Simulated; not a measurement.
**Si2H5ClO2: geometry optimisation**

The task: find the minimum of Si2H5ClO2 nearest to the start.

The runs use an electronic-structure code; RKS B3LYP-D4/def2-SVP.

## 1. Starting geometry

SMILES `O[Si](O)([SiH3])Cl`, 10 atoms, charge 0, spin multiplicity 1.

Atoms are counted from 1 here; the program's logs count them from 0.

Bond lengths: O1–Si2 1.674 Å, O1–H6 0.973 Å, Si2–O3 1.663 Å, Si2–Si4 2.338 Å, Si2–Cl5 2.103 Å, O3–H7 0.975 Å, Si4–H8 1.505 Å, Si4–H9 1.504 Å, Si4–H10 1.503 Å. Angles: Si2–O1–H6 115.7°, O1–Si2–O3 107.8°, O1–Si2–Si4 115.5°, O1–Si2–Cl5 107.0°, O3–Si2–Si4 107.3°, O3–Si2–Cl5 111.9°, Si4–Si2–Cl5 107.3°, Si2–O3–H7 115.2°, Si2–Si4–H8 108.3°, Si2–Si4–H9 111.1°, Si2–Si4–H10 110.0°, H8–Si4–H9 109.0°, H8–Si4–H10 108.9°, H9–Si4–H10 109.6°.

Coordinates:

```
atom     x (Å)     y (Å)     z (Å)
  O1  -0.28928   1.71842  -0.94688
 Si2   0.28314   0.18684  -0.58691
  O3   1.93367   0.28934  -0.41069
 Si4  -0.56825  -0.77415   1.36701
 Cl5  -0.26026  -1.06637  -2.18650
  H6  -1.10029   1.74962  -1.48444
  H7   2.39308   0.80684  -1.09798
  H8  -2.06414  -0.87208   1.23185
  H9  -0.24027   0.06657   2.57044
 H10  -0.00441  -2.15603   1.54710
```

## 2. Relaxation

Contents of input.yaml:

```yaml
crystal:
  periodic: [false, false, false]
  atoms:
    - { symbol: O, position_ang: [-0.289282, 1.718423, -0.946884] }
    - { symbol: Si, position_ang: [0.283145, 0.186842, -0.586906] }
    - { symbol: O, position_ang: [1.933673, 0.289337, -0.410685] }
    - { symbol: Si, position_ang: [-0.568253, -0.77415, 1.367007] }
    - { symbol: Cl, position_ang: [-0.260255, -1.066372, -2.186497] }
    - { symbol: H, position_ang: [-1.100294, 1.749625, -1.484441] }
    - { symbol: H, position_ang: [2.393077, 0.806841, -1.097978] }
    - { symbol: H, position_ang: [-2.064137, -0.872085, 1.231846] }
    - { symbol: H, position_ang: [-0.240268, 0.066571, 2.570442] }
    - { symbol: H, position_ang: [-0.004406, -2.156032, 1.547096] }
basis:
  gaussian: { orbitals: def2-SVP }
hamiltonian:
  xc: { name: B3LYP }
  dispersion: d4
output:
  forces: true
relax:
  f_tol: 0.003
  max_steps: 120
```

On the command line:

```
$ dft run input.yaml --threads 1 --pin off --max-ram 2560MiB --backend cpu --events-out ev --progress --plain --runs-dir out
```

The program printed:

```text
Warning: RAYON_NUM_THREADS=1 ignored (pool sized by the plan → 1); use --threads N
The last accepted step is kept in <dir> (removed where the run ends without a failure and the disk answers)
Engine: dft, x86_64-unknown-linux-gnu
Functional definition: B3LYP
  parameter a0 = 0.2
  parameter ax = 0.72
  parameter ac = 0.81
  exchange = (1 - a0 - ax)*slater_x + ax*b88_x + a0*exact_x
  correlation = (1 - ac)*vwn_rpa_c + ac*lyp_c
1069 factors; integrals over basis functions are off by at most 4.2e-4 eV
mean field evaluation 1: about -32438.4355 eV, gradient 6.8e1 eV
mean field evaluation 2: about -32420.8500 eV, gradient 1.2e2 eV
mean field evaluation 4: about -32446.4049 eV, gradient 2.9e0 eV
mean field evaluation 8: about -32446.4236 eV, gradient 8.3e-2 eV
mean field -32446.42358251 eV, -1192.3840736813 hartree, gradient 2.3e-5 eV, S^2 0.000000; 0 other end points of the search recorded, 0 dependent functions left out
the calculation of the forces begins
reference -32446.42384588 eV, -1192.3840833603 hartree; 33, 33 occupied and 74, 74 virtual orbitals, 1069 factors
relax step   1: F+E_penalty+E_count = -32446.85696311 eV  Δ(F+E_penalty+E_count) = +0.000e0 eV  max|allowed force component| = 4.083e-1 eV/Å  Δτ_max = 0.0000 Å  (25 SCF iters, accepted)
these checks for a lower state are left out or cut short: starts, cluster_reference, orbital_swaps, neighbouring_geometries, increment
1069 factors; integrals over basis functions are off by at most 4.2e-4 eV
mean field evaluation 16: about -32446.4304 eV, gradient 1.4e0 eV
mean field -32446.43345894 eV, -1192.3844366336 hartree, gradient 2.7e-5 eV, S^2 0.000000; 0 other end points of the search recorded, 0 dependent functions left out
the calculation of the forces begins
reference -32446.43372107 eV, -1192.3844462668 hartree; 33, 33 occupied and 74, 74 virtual orbitals, 1069 factors
relax step   2: F+E_penalty+E_count = -32446.86760721 eV  Δ(F+E_penalty+E_count) = -1.064e-2 eV  max|allowed force component| = 2.228e-1 eV/Å  Δτ_max = 0.0184 Å  (23 SCF iters, accepted)
these checks for a lower state are left out or cut short: starts, cluster_reference, orbital_swaps, neighbouring_geometries, increment
1069 factors; integrals over basis functions are off by at most 4.2e-4 eV
mean field -32446.43570517 eV, -1192.3845191811 hartree, gradient 2.6e-5 eV, S^2 0.000000; 0 other end points of the search recorded, 0 dependent functions left out
the calculation of the forces begins
reference -32446.43596706 eV, -1192.3845288052 hartree; 33, 33 occupied and 74, 74 virtual orbitals, 1069 factors
relax step   3: F+E_penalty+E_count = -32446.87031215 eV  Δ(F+E_penalty+E_count) = -2.705e-3 eV  max|allowed force component| = 1.159e-1 eV/Å  Δτ_max = 0.0199 Å  (24 SCF iters, accepted)
these checks for a lower state are left out or cut short: starts, cluster_reference, orbital_swaps, neighbouring_geometries, increment
1069 factors; integrals over basis functions are off by at most 4.1e-4 eV
mean field -32446.43644532 eV, -1192.3845463810 hartree, gradient 1.9e-5 eV, S^2 0.000000; 0 other end points of the search recorded, 0 dependent functions left out
the calculation of the forces begins
reference -32446.43670745 eV, -1192.3845560141 hartree; 33, 33 occupied and 74, 74 virtual orbitals, 1069 factors
relax step   4: F+E_penalty+E_count = -32446.87121185 eV  Δ(F+E_penalty+E_count) = -8.997e-4 eV  max|allowed force component| = 1.107e-1 eV/Å  Δτ_max = 0.0264 Å  (25 SCF iters, accepted)
these checks for a lower state are left out or cut short: starts, cluster_reference, orbital_swaps, neighbouring_geometries, increment
1069 factors; integrals over basis functions are off by at most 4.1e-4 eV
mean field evaluation 32: about -32446.4397 eV, gradient 1.1e-3 eV
mean field -32446.43765576 eV, -1192.3845908639 hartree, gradient 2.5e-5 eV, S^2 0.000000; 0 other end points of the search recorded, 0 dependent functions left out
the calculation of the forces begins
reference -32446.43791792 eV, -1192.3846004980 hartree; 33, 33 occupied and 74, 74 virtual orbitals, 1069 factors
relax step   5: F+E_penalty+E_count = -32446.87230332 eV  Δ(F+E_penalty+E_count) = -1.091e-3 eV  max|allowed force component| = 2.970e-2 eV/Å  Δτ_max = 0.0067 Å  (25 SCF iters, accepted)
these checks for a lower state are left out or cut short: starts, cluster_reference, orbital_swaps, neighbouring_geometries, increment
1069 factors; integrals over basis functions are off by at most 4.1e-4 eV
mean field -32446.43781790 eV, -1192.3845968223 hartree, gradient 2.7e-5 eV, S^2 0.000000; 0 other end points of the search recorded, 0 dependent functions left out
the calculation of the forces begins
reference -32446.43807997 eV, -1192.3846064533 hartree; 33, 33 occupied and 74, 74 virtual orbitals, 1069 factors
relax step   6: F+E_penalty+E_count = -32446.87244341 eV  Δ(F+E_penalty+E_count) = -1.401e-4 eV  max|allowed force component| = 9.794e-3 eV/Å  Δτ_max = 0.0109 Å  (23 SCF iters, accepted)
these checks for a lower state are left out or cut short: starts, cluster_reference, orbital_swaps, neighbouring_geometries, increment
1069 factors; integrals over basis functions are off by at most 4.2e-4 eV
mean field -32446.43781978 eV, -1192.3845968913 hartree, gradient 2.6e-5 eV, S^2 0.000000; 0 other end points of the search recorded, 0 dependent functions left out
the calculation of the forces begins
reference -32446.43808187 eV, -1192.3846065229 hartree; 33, 33 occupied and 74, 74 virtual orbitals, 1069 factors
relax step   7: F+E_penalty+E_count = -32446.87251027 eV  Δ(F+E_penalty+E_count) = -6.686e-5 eV  max|allowed force component| = 7.464e-3 eV/Å  Δτ_max = 0.0090 Å  (24 SCF iters, accepted)
these checks for a lower state are left out or cut short: starts, cluster_reference, orbital_swaps, neighbouring_geometries, increment
1069 factors; integrals over basis functions are off by at most 4.2e-4 eV
mean field -32446.43792190 eV, -1192.3846006441 hartree, gradient 2.5e-5 eV, S^2 0.000000; 0 other end points of the search recorded, 0 dependent functions left out
the calculation of the forces begins
reference -32446.43818398 eV, -1192.3846102756 hartree; 33, 33 occupied and 74, 74 virtual orbitals, 1069 factors
relax step   8: F+E_penalty+E_count = -32446.87253318 eV  Δ(F+E_penalty+E_count) = -2.291e-5 eV  max|allowed force component| = 5.561e-3 eV/Å  Δτ_max = 0.0058 Å  (21 SCF iters, accepted)
these checks for a lower state are left out or cut short: starts, cluster_reference, orbital_swaps, neighbouring_geometries, increment
1069 factors; integrals over basis functions are off by at most 4.2e-4 eV
mean field -32446.43793113 eV, -1192.3846009836 hartree, gradient 1.8e-5 eV, S^2 0.000000; 0 other end points of the search recorded, 0 dependent functions left out
the calculation of the forces begins
reference -32446.43819317 eV, -1192.3846106132 hartree; 33, 33 occupied and 74, 74 virtual orbitals, 1069 factors
relax step   9: F+E_penalty+E_count = -32446.87252943 eV  Δ(F+E_penalty+E_count) = +3.746e-6 eV  max|allowed force component| = 9.240e-3 eV/Å  Δτ_max = 0.0040 Å  (21 SCF iters, rejected (line search))
these checks for a lower state are left out or cut short: starts, cluster_reference, orbital_swaps, neighbouring_geometries, increment
1069 factors; integrals over basis functions are off by at most 4.2e-4 eV
mean field -32446.43794781 eV, -1192.3846015963 hartree, gradient 3.6e-5 eV, S^2 0.000000; 0 other end points of the search recorded, 0 dependent functions left out
the calculation of the forces begins
reference -32446.43820988 eV, -1192.3846112273 hartree; 33, 33 occupied and 74, 74 virtual orbitals, 1069 factors
relax step  10: F+E_penalty+E_count = -32446.87254147 eV  Δ(F+E_penalty+E_count) = -8.293e-6 eV  max|allowed force component| = 7.544e-4 eV/Å  Δτ_max = 0.0020 Å  (19 SCF iters, accepted)
1069 factors; integrals over basis functions are off by at most 4.2e-4 eV
mean field evaluation 64: about -32438.4215 eV, gradient 6.8e1 eV
mean field -32446.43794781 eV, -1192.3846015963 hartree, gradient 3.6e-5 eV, S^2 0.000000; 1 other end points of the search recorded, 0 dependent functions left out
the calculation of the forces begins
reference -32446.43820988 eV, -1192.3846112273 hartree; 33, 33 occupied and 74, 74 virtual orbitals, 1069 factors
Total energy: -32446.87280354 eV, -1192.4005822499 hartree
Atom 0 at    -0.306424     1.702103    -0.931527 Å, force    -0.000413    -0.000007    -0.000120 eV/Å
Atom 1 at     0.274729     0.185748    -0.583590 Å, force    -0.000023    -0.000244     0.000039 eV/Å
Atom 2 at     1.913977     0.285303    -0.420552 Å, force     0.000571    -0.000754     0.000478 eV/Å
Atom 3 at    -0.569314    -0.775591     1.370064 Å, force    -0.000266    -0.000341     0.000705 eV/Å
Atom 4 at    -0.259053    -1.050994    -2.193413 Å, force    -0.000196    -0.000027    -0.000394 eV/Å
Atom 5 at    -1.081276     1.768478    -1.502390 Å, force     0.000139     0.000725    -0.000129 eV/Å
Atom 6 at     2.400517     0.790609    -1.085452 Å, force    -0.000091     0.000424    -0.000260 eV/Å
Atom 7 at    -2.051988    -0.887761     1.241811 Å, force    -0.000518    -0.000267    -0.000371 eV/Å
Atom 8 at    -0.245575     0.068975     2.555856 Å, force     0.000224     0.000746     0.000043 eV/Å
Atom 9 at     0.007407    -2.137870     1.552191 Å, force     0.000574    -0.000255     0.000008 eV/Å
Dipole moment:    -0.081900     0.249924    -0.150327 e Å
```

Run time: 2.3 min. Hardware: 1 thread of Intel Xeon at 2.50GHz (Skylake/Cascade Lake), shared host; peak memory 0.25 GiB.

Energy and force along the way:

```
step  energy from step 1 (eV)  largest force component (eV/Å)
   1                   0.0000                          0.4083
   2                  -0.0106                          0.2228
   3                  -0.0133                          0.1159
   4                  -0.0142                          0.1107
   5                  -0.0153                          0.0297
   6                  -0.0155                          0.0098
   7                  -0.0155                          0.0075
   8                  -0.0156                          0.0056
   9                  -0.0156                          0.0092
  10                  -0.0156                          0.0008
```

Bond lengths before and after, largest changes first:

```
   bond  before (Å)  after (Å)  change (Å)
 O1–Si2       1.674      1.661      -0.013
 Si4–H9       1.504      1.491      -0.013
Si4–H10       1.503      1.490      -0.013
 Si4–H8       1.505      1.492      -0.013
 Si2–O3       1.663      1.650      -0.013
  O3–H7       0.975      0.967      -0.009
  O1–H6       0.973      0.965      -0.009
Si2–Cl5       2.103      2.099      -0.004
```

## 3. Outcome

```
             quantity      value
        energy gained  0.0156 eV
root mean square move    0.021 Å
        dipole moment     1.46 D
```

Bond lengths: O1–Si2 1.661 Å, O1–H6 0.965 Å, Si2–O3 1.650 Å, Si2–Si4 2.335 Å, Si2–Cl5 2.099 Å, O3–H7 0.967 Å, Si4–H8 1.492 Å, Si4–H9 1.491 Å, Si4–H10 1.490 Å. Angles: Si2–O1–H6 117.9°, O1–Si2–O3 108.3°, O1–Si2–Si4 115.1°, O1–Si2–Cl5 106.8°, O3–Si2–Si4 107.5°, O3–Si2–Cl5 111.3°, Si4–Si2–Cl5 107.9°, Si2–O3–H7 117.6°, Si2–Si4–H8 108.5°, Si2–Si4–H9 110.7°, Si2–Si4–H10 109.8°, H8–Si4–H9 109.1°, H8–Si4–H10 109.0°, H9–Si4–H10 109.7°. No frequencies were computed here.
